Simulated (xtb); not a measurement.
**BSiPH5F (SMILES FBP[SiH3]) at GFN2-xTB (accuracy 3)**

We compute energy and forces of BSiPH5F. 

Program for the calculation: xtb 6.7.1.

9 further runs of the same task are left out: 9 set aside as unsound or not needed.

### 1 The structure to begin with

BSiPH5F has 9 atoms, charge 0, and is taken as a singlet. As SMILES, `FBP[SiH3]`. The shape was relaxed beforehand at GFN2-xTB. This is one conformer, not always the lowest.

Bond lengths: F1–B2 1.323 Å, B2–P3 1.858 Å, P3–Si4 2.232 Å, B2–H5 1.174 Å, P3–H6 1.377 Å, Si4–H7 1.462 Å, Si4–H8 1.468 Å, Si4–H9 1.461 Å. Some angles: F1–B2–P3 118.8°, B2–P3–Si4 103.5°, F1–B2–H5 116.5°, P3–B2–H5 124.5°, B2–P3–H6 99.3°, Si4–P3–H6 100.6°, P3–Si4–H7 104.6°, P3–Si4–H8 114.0°, P3–Si4–H9 106.3°, H7–Si4–H8 109.6°.

### 2 Energy and forces at GFN2-xTB (accuracy 3)

Contents of mol.coord:

```
$coord
     -1.038555683572      2.930719554898     -3.179199643025  f
      1.143038641002      2.302895844514     -2.132442548073  b
      1.194458088853      1.399058736367      1.259785920982  p
     -1.504732221256     -1.836832690397      1.458396136680  si
      2.951468747747      2.539338377227     -3.396234688439  h
      3.466135657789      0.130769047824      1.321920115959  h
     -1.045245314053     -2.976167468196      3.933332647580  h
     -1.131435722597     -3.739522336238     -0.525684013348  h
     -4.035113296652     -0.750259065999      1.260088277162  h
$end
```

Command:

```console
$ xtb mol.coord --grad --acc 3 --gfn 2 --parallel 1 > out.txt 2> xtb.err
```

Standard output:

```text
* xtb version 6.7.1
[...]
          :  # basis functions                  33          :
[...]
          :  # electrons                        24          :
[...]
          :  Hamiltonian                  GFN2-xTB          :
[...]
          :  net charge                          0          :
          :  unpaired electrons                  0          :
[...]
   *** convergence criteria satisfied after 13 iterations ***
[...]
         ::                     SUMMARY                     ::
         :::::::::::::::::::::::::::::::::::::::::::::::::::::
         :: total energy             -12.807772179558 Eh    ::
         :: gradient norm              0.000027611348 Eh/a0 ::
         :: HOMO-LUMO gap              3.393891157612 eV    ::
         ::.................................................::
         :: SCC energy               -12.890459273743 Eh    ::
         :: -> isotropic ES            0.051655633865 Eh    ::
         :: -> anisotropic ES         -0.001717120891 Eh    ::
         :: -> anisotropic XC          0.000318846380 Eh    ::
         :: -> dispersion             -0.005289906000 Eh    ::
         :: repulsion energy           0.082687094184 Eh    ::
         :: add. restraining           0.000000000000 Eh    ::
         :: total charge               0.000000000000 e     ::
         :::::::::::::::::::::::::::::::::::::::::::::::::::::
[...]
        12        2.0000           -0.3826743             -10.4131 (HOMO)
        13                         -0.2579511              -7.0192 (LUMO)
[...]
     #   Z          covCN         q      C6AA      α(0)
     1   9 f        0.740    -0.274    12.034     4.097
     2   5 b        2.615     0.386    16.309     6.837
     3  15 p        2.880    -0.331   175.971    23.837
     4  14 si       3.684     0.468    98.055    18.970
     5   1 h        0.938    -0.097     5.443     3.648
     6   1 h        0.978     0.031     2.565     2.503
     7   1 h        0.919    -0.065     4.481     3.311
     8   1 h        0.917    -0.061     4.362     3.267
     9   1 h        0.919    -0.058     4.283     3.237
[...]
molecular dipole:
                 x           y           z       tot (Debye)
 q only:       -0.184      -1.016       0.388
   full:        0.069      -0.751       0.024       1.918
molecular quadrupole (traceless):
[...]
          | TOTAL ENERGY              -12.807772179558 Eh   |
          | GRADIENT NORM               0.000027611348 Eh/α |
          | HOMO-LUMO GAP               3.393891157612 eV   |
           -------------------------------------------------
[...]
```

Standard error:

```text
normal termination of xtb
```

Run time: 0.05 s. Hardware: 1 thread of Intel Xeon at 2.70GHz, shared host.

### 3 Results

At GFN2-xTB (accuracy 3):

```
                      quantity          value
                  total energy   -12.80777 Eh
                 dipole moment         1.92 D
                   HOMO energy      -10.41 eV
                   LUMO energy       -7.02 eV
                 HOMO–LUMO gap        3.39 eV
             dispersion energy  -13.89 kJ/mol
      largest force on an atom     0.001 eV/Å
mean polarisability (D4 model)     69.7 bohr³
```

**Reading.** Mulliken charges run from -0.33 on P3 to +0.47 on Si4. The accuracy setting is loose, so the last digits carry no meaning.
